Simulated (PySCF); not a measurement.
# CH3F3Si (SMILES F[SiH2]C(F)F) at 6 levels

We compute a comparison of 6 runs (HF/3-21G, TPSSh/3-21G, B3LYP/6-31G*, PBE0/def2-SVP, TPSS/6-31G**) of CH3F3Si. 

Program for the calculation: PySCF 2.14.0.

### Step 1. The system as given

The species is CH3F3Si (8 atoms), meant as a singlet with charge 0. SMILES: `F[SiH2]C(F)F`. The shape is that of a GFN2-xTB optimisation. This is one conformer, not always the lowest.

Bond lengths: F1–Si2 1.607 Å, Si2–C3 1.937 Å, C3–F4 1.363 Å, C3–F5 1.363 Å, Si2–H6 1.450 Å, Si2–H7 1.449 Å, C3–H8 1.101 Å. Some angles: F1–Si2–C3 103.5°, Si2–C3–F4 111.3°, Si2–C3–F5 111.0°, F4–C3–F5 105.8°, F1–Si2–H6 106.7°, F1–Si2–H7 107.2°, C3–Si2–H6 108.9°, C3–Si2–H7 109.8°, Si2–C3–H8 114.8°, F4–C3–H8 106.7°.

### Step 2. Energy and gradient at HF/3-21G (run 1)

calc.py reads:

```python
import pyscf.grad
from pyscf import gto, scf

mol = gto.M(
    atom=[
    ('F', (-1.462770, 0.847720, 1.164450)),
    ('Si', (-0.037300, 0.131090, 0.973010)),
    ('C', (0.062000, -0.173540, -0.937110)),
    ('F', (0.745100, -1.318570, -1.219960)),
    ('F', (0.745820, 0.829330, -1.556980)),
    ('H', (-0.119250, -1.148950, 1.648850)),
    ('H', (0.978190, 1.084710, 1.371880)),
    ('H', (-0.911790, -0.251790, -1.444130)),
],
    max_memory=1860,
    spin=0,
    verbose=4,
    basis='3-21g',
)

mf = scf.RHF(mol)
mf.conv_tol = 1e-10
mf.kernel()
if not mf.converged:
    mf = mf.newton().run(mf.mo_coeff, mf.mo_occ)

e_final = mf.e_tot
print('E = %.10f Eh' % e_final)
grad = mf.Gradients().kernel()
mf.analyze()
```

On the command line:

```console
OMP_NUM_THREADS=1 python calc.py
```

Output:

```text
PySCF version 2.14.0

[... 83 lines left out ...]
DFT Exchange-Correlation Energy =      -56.905319486389942
[... 12 lines left out ...]
MO #11  energy= -1.57982239121765  occ= 2
[... 10 lines left out ...]
MO #22  energy= -0.603332521531689 occ= 2
[... 10 lines left out ...]
MO #33  energy= 0.441104271575774  occ= 0
[... 10 lines left out ...]
MO #44  energy= 2.193985614196     occ= 0
[... 10 lines left out ...]
MO #55  energy= 4.24737193207447   occ= 0
[... 66 lines left out ...]
Dipole moment(X, Y, Z, Debye): -0.09131, -0.65368,  1.58009
```

Run time: 4.5 s. Hardware: 1 thread of Intel Xeon at 2.50GHz (Skylake/Cascade Lake), shared host; peak memory 0.13 GiB.

### Step 3. Energy and forces at TPSSh/3-21G (run 2)

input.py reads:

```python
# F[SiH2]C(F)F
import pyscf.grad
from pyscf import gto, dft

mol = gto.Mole()
mol.atom = [
    ('F', (-1.462770, 0.847720, 1.164450)),
    ('Si', (-0.037300, 0.131090, 0.973010)),
    ('C', (0.062000, -0.173540, -0.937110)),
    ('F', (0.745100, -1.318570, -1.219960)),
    ('F', (0.745820, 0.829330, -1.556980)),
    ('H', (-0.119250, -1.148950, 1.648850)),
    ('H', (0.978190, 1.084710, 1.371880)),
    ('H', (-0.911790, -0.251790, -1.444130)),
]
mol.max_memory = 1860
mol.basis = '3-21g'
mol.spin = 0
mol.verbose = 3
mol.charge = 0
mol.build()

mf = dft.RKS(mol)
mf.xc = 'tpssh'
mf.conv_tol = 1e-10
mf.grids.level = 5
mf.kernel()
if not mf.converged:
    mf = mf.newton().run(mf.mo_coeff, mf.mo_occ)

etot = mf.e_tot
print(f'total energy: {etot:.8f} hartree')
grad = mf.Gradients().kernel()
dip = mf.dip_moment()
pop, q = mf.mulliken_pop()
```

On the command line:

```console
OMP_NUM_THREADS=1 python input.py
```

Output:

```text
converged SCF energy = -625.57562674582
total energy: -625.57562675 hartree
[... 8 lines left out ...]
Dipole moment(X, Y, Z, Debye): -0.04333, -0.50986,  1.09897
[... 64 lines left out ...]
charge of    7H =      0.20098
```

Wall time 49 s (1 thread of Intel Xeon at 2.50GHz (Skylake/Cascade Lake), shared host); peak memory 0.56 GiB.

### Step 4. Energy and forces at B3LYP/6-31G(d) (spherical functions) (run 3)

run.py reads:

```python
from pyscf import gto, dft

molecule = gto.Mole()
molecule.atom = '''
F   -1.462770   0.847720   1.164450
Si  -0.037300   0.131090   0.973010
C    0.062000  -0.173540  -0.937110
F    0.745100  -1.318570  -1.219960
F    0.745820   0.829330  -1.556980
H   -0.119250  -1.148950   1.648850
H    0.978190   1.084710   1.371880
H   -0.911790  -0.251790  -1.444130
'''
molecule.basis = '6-31g*'
molecule.verbose = 4
molecule.max_memory = 1860
molecule.build()

myscf = dft.RKS(molecule, xc='b3lyp')
myscf.conv_tol = 1e-10
myscf.grids.level = 5
myscf.kernel()
if not myscf.converged:
    myscf = myscf.newton().run(myscf.mo_coeff, myscf.mo_occ)

energy = myscf.e_tot
print(f'total energy: {energy:.8f} hartree')
grad = myscf.nuc_grad_method().kernel()
myscf.analyze()
```

On the command line:

```console
OMP_NUM_THREADS=1 python run.py
```

Output:

```text
PySCF version 2.14.0

[... 105 lines left out ...]
MO #5   energy= -10.3246980550617  occ= 2
[... 14 lines left out ...]
MO #20  energy= -0.426908029709595 occ= 2
[... 14 lines left out ...]
MO #35  energy= 0.299363723363184  occ= 0
[... 14 lines left out ...]
MO #50  energy= 1.20771454316884   occ= 0
[... 14 lines left out ...]
MO #65  energy= 1.84098857151786   occ= 0
[... 14 lines left out ...]
MO #80  energy= 3.05424551001667   occ= 0
[... 91 lines left out ...]
Dipole moment(X, Y, Z, Debye): -0.05031, -0.45845,  1.07576
```

It took 66 s on 1 thread of Intel Xeon at 2.50GHz (Skylake/Cascade Lake), shared host; peak memory 0.78 GiB.

Runs 4 to 5 aren't shown in full; the table further down has their settings and results.

### Step 5. Energy and gradient at TPSS/6-31G(d,p) (spherical functions) (run 6)

job.py reads:

```python
# F[SiH2]C(F)F
import pyscf.grad
from pyscf import gto, dft

system = gto.M(
    atom='''
F     -1.462770     0.847720     1.164450
Si    -0.037300     0.131090     0.973010
C      0.062000    -0.173540    -0.937110
F      0.745100    -1.318570    -1.219960
F      0.745820     0.829330    -1.556980
H     -0.119250    -1.148950     1.648850
H      0.978190     1.084710     1.371880
H     -0.911790    -0.251790    -1.444130
''',
    charge=0,
    basis='6-31g**',
    verbose=4,
    max_memory=1860,
    spin=0,
)

mf = dft.RKS(system, xc='tpss')
mf.conv_tol = 1e-10
mf.grids.level = 5
mf.kernel()
if not mf.converged:
    mf = mf.newton().run(mf.mo_coeff, mf.mo_occ)

energy = mf.e_tot
print(f'total energy: {energy:.8f} hartree')
grad = mf.Gradients().kernel()
mf.analyze()
```

On the command line:

```console
OMP_NUM_THREADS=1 python job.py
```

Output:

```text
PySCF version 2.14.0

[... 105 lines left out ...]
MO #4   energy= -24.4176716463164  occ= 2
[... 16 lines left out ...]
MO #21  energy= -0.348453592731573 occ= 2
[... 16 lines left out ...]
MO #38  energy= 0.479508778266666  occ= 0
[... 16 lines left out ...]
MO #55  energy= 1.29387022791846   occ= 0
[... 16 lines left out ...]
MO #72  energy= 2.03938594276562   occ= 0
[... 16 lines left out ...]
MO #89  energy= 3.31325797173087   occ= 0
[... 100 lines left out ...]
Dipole moment(X, Y, Z, Debye): -0.08021, -0.41936,  1.00340
```

Wall time 91 s (1 thread of Intel Xeon at 2.50GHz (Skylake/Cascade Lake), shared host); peak memory 0.87 GiB.

### Step 6. Overview of the runs

| run | level | integration grid | Cartesian functions | energy (Eh) | dipole moment (D) | HOMO energy (eV) | LUMO energy (eV) | wall time |
| --- | --- | --- | --- | --- | --- | --- | --- | --- |
| 1 | HF/3-21G | – | no | -623.536330 | 1.71 | -12.48 | 3.56 | 4.5 s |
| 2 | TPSSh/3-21G | 5 | no | -625.575627 | 1.21 | -7.36 | -0.09 | 49 s |
| 3 | B3LYP/6-31G* (spherical functions) | 5 | no | -628.950772 | 1.17 | -8.15 | -0.26 | 66 s |
| 4 | B3LYP/6-31G* (Cartesian functions) | 5 | yes | -628.956316 | 1.17 | -8.16 | -0.30 | 61 s |
| 5 | PBE0/def2-SVP | 5 | no | -628.154337 | 1.26 | -8.65 | -0.11 | 68 s |
| 6 | TPSS/6-31G** (spherical functions) | 5 | no | -628.985594 | 1.09 | -6.88 | -0.74 | 91 s |

### Step 7. Outcome

| quantity | value |
| --- | --- |
| run 6: total energy | -628.98559 Eh |
| run 6: dipole moment | 1.09 D |
| run 6: HOMO energy | -6.88 eV |
| run 6: LUMO energy | -0.74 eV |
| run 6: HOMO–LUMO gap | 6.14 eV |
| run 6: largest force on an atom | 1.214 eV/Å |

The dipole moment (its size) runs from 1.09 D (TPSS/6-31G**) to 1.71 D (HF/3-21G). The two ends differ in method and basis. The HOMO–LUMO gap runs from 6.14 eV (TPSS/6-31G**) to 16.04 eV (HF/3-21G). Totals of different functionals can't be ranked against each other. All runs together took 5.7 min, the longest 91 s.
